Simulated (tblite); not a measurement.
**GFN2-xTB run of SiH4O3 (SMILES O[SiH](O)O)**

Aim: the energy difference between two shapes of SiH4O3 at GFN2-xTB, from 2 runs. 

The calculation is run with tblite 0.8.0.

11 further runs of the same task are left out: 11 set aside as unsound or not needed.

**1. Starting point**

SiH4O3 has 8 atoms, charge 0, and is taken as a singlet. SMILES: `O[SiH](O)O`. Geometry: optimised at GFN2-xTB. This is one conformer, not always the lowest.

Bond lengths: O1–Si2 1.623 Å, Si2–O3 1.623 Å, Si2–O4 1.623 Å, O1–H5 0.952 Å, Si2–H6 1.457 Å, O3–H7 0.952 Å, O4–H8 0.952 Å. Angles: O1–Si2–O3 108.7°, O1–Si2–O4 108.7°, O3–Si2–O4 108.7°, O1–Si2–H6 110.3°, O3–Si2–H6 110.3°, O4–Si2–H6 110.3°, Si2–O1–H5 119.0°, Si2–O3–H7 119.0°, Si2–O4–H8 119.0°.

**2. Vibrational wavenumbers at GFN2-xTB**

Input file geom.xyz:

```xyz
8

O      0.425058     1.431806    -0.418871
Si    -0.105222     0.036410     0.217899
O      1.162372    -0.955793     0.424005
O     -1.138660    -0.652051    -0.826907
H     -0.187116     1.984125    -0.894017
H     -0.765912     0.282445     1.492494
H      1.987879    -0.592960     0.728142
H     -1.286400    -1.590882    -0.778744
```

Input file calc.py:

```python
import json
import numpy as np
from tblite.interface import Calculator
from tblite.interface import symbols_to_numbers
from ase.data import atomic_masses

symbols = list(map(str, np.loadtxt("geom.xyz", skiprows=2, usecols=0, dtype=str, ndmin=1)))
numbers = np.array(symbols_to_numbers(symbols))
positions = np.loadtxt("geom.xyz", skiprows=2, usecols=(1, 2, 3), ndmin=2) / 0.529177210903

tb = Calculator("GFN2-xTB", numbers, positions, charge=0, uhf=0)
tb.set("verbosity", 0)
tb.set("accuracy", 0.01)
result = tb.singlepoint()
h = 0.005  # bohr
n = positions.size
H, D = np.zeros((n, n)), np.zeros((n, 3))
for a in range(n):
    g, d = [], []
    for sign in (1, -1):
        x = positions.ravel().copy()
        x[a] += sign * h
        tb.update(x.reshape(-1, 3))
        y = tb.singlepoint()
        g.append(y.get('gradient').ravel())
        d.append(y.get('dipole'))
    H[a], D[a] = (g[0] - g[1]) / (2 * h), (d[0] - d[1]) / (2 * h)
mass = np.repeat(atomic_masses[numbers], 3)
H = (H + H.T) / 2 / np.sqrt(np.outer(mass, mass))
# project out translations and rotations
com = positions - atomic_masses[numbers] @ positions / atomic_masses[numbers].sum()
T = [np.tile(v, len(numbers)) for v in np.eye(3)] + [np.cross(com, v).ravel() for v in np.eye(3)]
U, sv, _ = np.linalg.svd((np.array(T) * np.sqrt(mass)).T)
Q = U[:, (sv > 1e-3 * sv.max()).sum():]
w, V = np.linalg.eigh(Q.T @ H @ Q)
freq = np.sign(w) * np.sqrt(np.abs(w)) * 5140.487
inten = (((Q @ V).T / np.sqrt(mass)) @ D) ** 2
inten = inten.sum(axis=1) * 974.88
print(f"E = {result.get('energy'):.8f} Eh, max gradient {np.abs(result.get('gradient')).max():.2e} Eh/bohr")
print("mode   frequency/cm^-1   IR/(km/mol)")
for i, (v, s) in enumerate(zip(freq, inten), 1):
    print(f"{i:4d} {v:14.2f} {s:14.3f}")
zpe = freq[freq > 0].sum() / 2 / 219474.63
print(f"imaginary modes: {(freq < -10).sum()}, zero-point energy {zpe:.6f} Eh = {zpe * 627.5095:.4f} kcal/mol")
out = {k: np.asarray(result.get(k)).tolist() for k in ("energy", "gradient", "charges", "dipole", "orbital-energies", "orbital-occupations")}
out.update(symbols=symbols, positions=(positions * 0.529177210903).tolist(), frequencies=freq.tolist(), intensities=inten.tolist(), zpe=zpe)
json.dump(out, open("results.json", "w"))
```

On the command line:

```sh
python calc.py
```

Standard output:

```text
E = -16.11629249 Eh, max gradient 2.94e-05 Eh/bohr
mode   frequency/cm^-1   IR/(km/mol)
   1         196.84         26.391
   2         197.79         26.011
   3         277.99        315.534
   4         299.35         15.124
   5         299.57         15.264
   6         347.07        112.537
   7         724.83         75.055
   8         725.22         75.425
   9         810.80         81.519
  10         823.28        118.965
  11         832.18        232.747
  12         832.26        232.932
  13         956.56        373.970
  14         956.59        373.942
  15        2312.53        279.280
  16        3711.09         36.141
  17        3711.32         30.402
  18        3711.65         21.629
imaginary modes: 0, zero-point energy 0.049498 Eh = 31.0602 kcal/mol
```

Wall time 0.45 s (1 thread of Intel Xeon at 2.70GHz, shared host).

**3. The distorted shape: energy and gradient at GFN2-xTB**

Input file input.xyz:

```xyz
8

O     -0.050942     1.587884    -0.313547
Si    -0.280442     0.051684     0.180653
O      1.060458    -0.892016     0.107953
O     -1.359642    -0.670616    -0.809847
H      0.067958     1.738884    -1.253047
H     -0.751642     0.178484     1.573453
H      1.894900    -0.655000     0.786800
H     -1.250542    -1.612616    -0.948247
```

Input file xtb_job.py:

```python
import json
import numpy as np
from ase.io import read
from tblite.ase import TBLite
from ase.units import kJ, mol as mol_
from ase.units import Debye

system = read("input.xyz")
start = system.get_positions()

system.calc = TBLite(method="GFN2-xTB", accuracy=0.1, spin_polarization=1.0)
print(f"Potential energy: {system.get_potential_energy() / (kJ / mol_):.6f} kJ/mol")
print(f"Dipole: {np.linalg.norm(system.get_dipole_moment()) / Debye:.4f} D")
print("Charges:", np.round(system.get_charges(), 4))
print("Forces (eV/angstrom):")
for a, F in zip(system, system.get_forces()):
    print(f"{a.symbol:<2} {F[0]:11.6f} {F[1]:11.6f} {F[2]:11.6f}")
json.dump(dict(energy=system.get_potential_energy(), forces=system.get_forces().tolist(), dipole=system.get_dipole_moment().tolist(), charges=system.get_charges().tolist(),
               symbols=system.get_chemical_symbols(), start=start.tolist(), final=system.positions.tolist()), open("results.json", "w"))
```

On the command line:

```sh
python xtb_job.py
```

Standard output:

```text
------------------------------------------------------------
  cycle        total energy    energy error   density error
------------------------------------------------------------
      1     -15.73978111012  -1.5823492E+01   2.6632701E-01
      2     -16.07590860814  -3.3612750E-01   9.8872966E-02
      3     -16.09108684368  -1.5178236E-02   5.0113250E-02
      4     -16.09680771091  -5.7208672E-03   1.8026185E-02
      5     -16.09905436886  -2.2466580E-03   1.1984156E-02
      6     -16.10000670118  -9.5233231E-04   2.6339401E-03
      7     -16.10005908413  -5.2382952E-05   5.4535235E-04
      8     -16.10005871273   3.7140162E-07   3.2690200E-04
      9     -16.10005977720  -1.0644737E-06   8.6260632E-05
     10     -16.10005986923  -9.2023075E-08   3.5524170E-05
     11     -16.10005988253  -1.3305126E-08   1.3164710E-05
     12     -16.10005988488  -2.3517117E-09   2.6407741E-06
     13     -16.10005988496  -7.3583806E-11   1.0308018E-06
------------------------------------------------------------

 total:                                   0.010 sec
Potential energy: -42270.701412 kJ/mol
Dipole: 1.8634 D
Charges: [-0.4881  0.6164 -0.4818 -0.4777  0.3081 -0.0765  0.2933  0.3064]
Forces (eV/angstrom):
O     0.022027   -0.330746   -0.117012
Si   -0.140490    0.058035    0.308562
O     2.902367    0.944031    2.508210
O     0.381410   -0.134451    0.127716
H    -0.053641    0.061252    0.208286
H     0.120103    0.011918   -0.500056
H    -3.123082   -0.829940   -2.572766
H    -0.108695    0.219900    0.037060
```

It took 1.1 s on 1 thread of Intel Xeon at 2.70GHz, shared host.

**4. What came out**

Level: GFN2-xTB.

| quantity | value |
| --- | --- |
| first shape: total energy | -16.11629 Eh |
| first shape: dipole moment | 0.40 D |
| first shape: HOMO energy | -11.42 eV |
| first shape: LUMO energy | -2.78 eV |
| first shape: HOMO–LUMO gap | 8.64 eV |
| first shape: largest force on an atom | 0.002 eV/Å |
| first shape: lowest harmonic wavenumber | 197 cm⁻¹ |
| first shape: highest harmonic wavenumber | 3712 cm⁻¹ |
| first shape: zero-point energy | 130.0 kJ/mol |
| distorted shape: total energy | -16.10006 Eh |
| distorted shape: dipole moment | 1.86 D |
| distorted shape: largest force on an atom | 4.131 eV/Å |
| energy change with the atoms displaced | 0.442 eV |

In words: With the atoms displaced the energy rises by 0.44 eV (42.6 kJ/mol). All 18 modes (first shape) are real, so the shape is a minimum at this level. Mulliken charges (distorted shape) run from -0.49 on O1 to +0.62 on Si2.
